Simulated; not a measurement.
# CH6BBrSi, SMILES [SiH3]BCBr: vertical energies of changing the electron count

With the program, Python API.

Notebook, run cell by cell (the value of a cell's last expression is shown):

In [1]:
```python
import dft
```

In [2]:
```python
BASIS = "def2-SVPD"
FUNCTIONAL = "r2scan0"
```

In [3]:
```python
def energy(molecule, charge=0, unpaired=0):
    calc = (
        molecule.calculation()
        .basis(gaussian=BASIS)
        .functional(FUNCTIONAL)
    )
    if charge:
        calc = calc.charge(charge)
    if unpaired:
        calc = calc.spin("collinear", total=unpaired)
    return calc.run().report["free_energy_ev"]
```

In [4]:
```python
system = (
    dft.Crystal.molecule()
    .atom("Si", (-1.4548, 0.1399, -0.4038))
    .atom("B", (0.4266, 0.1449, -0.6098))
    .atom("C", (1.3238, -0.3903, 0.55))
    .atom("Br", (1.3289, 0.7993, 2.0913))
    .atom("H", (-2.1107, -0.6883, -1.4533))
    .atom("H", (-1.871, -0.2837, 0.922))
    .atom("H", (-1.9572, 1.5657, -0.584))
    .atom("H", (0.9522, 0.4875, -1.6441))
    .atom("H", (2.412, -0.416, 0.2542))
    .atom("H", (1.0333, -1.41, 0.8804))
)

parent = energy(system, 0, 0)
cation = energy(system, 1, 1)
print(f"E(N)   = {parent:.5f} eV")
print(f"E(N-1) = {cation:.5f} eV  (1 unpaired)")
print(f"vertical ionisation energy {cation - parent:.3f} eV")
```
```text
E(N)   = -79719.30103 eV
E(N-1) = -79709.18014 eV  (1 unpaired)
vertical ionisation energy 10.121 eV
```

At this unrelaxed geometry removing an electron costs 10.12 eV.

These settings explore the input space; basis and method may be short of convergence. The geometry is a force-field or estimated start, not a minimum of this method, and the basis set is short of its limit. All parts are taken at fixed geometry, without zero-point energy. At an unrelaxed start these energies can be a whole eV from those at the minimum, and a small affinity can change sign. It ran for 58 s on 1 thread of Intel(R) Xeon(R) Platinum 8488C (Sapphire Rapids), with other jobs on the host, peak memory 0.92 GiB.

(Lines on the test bed's own set-up are left out of the output.)
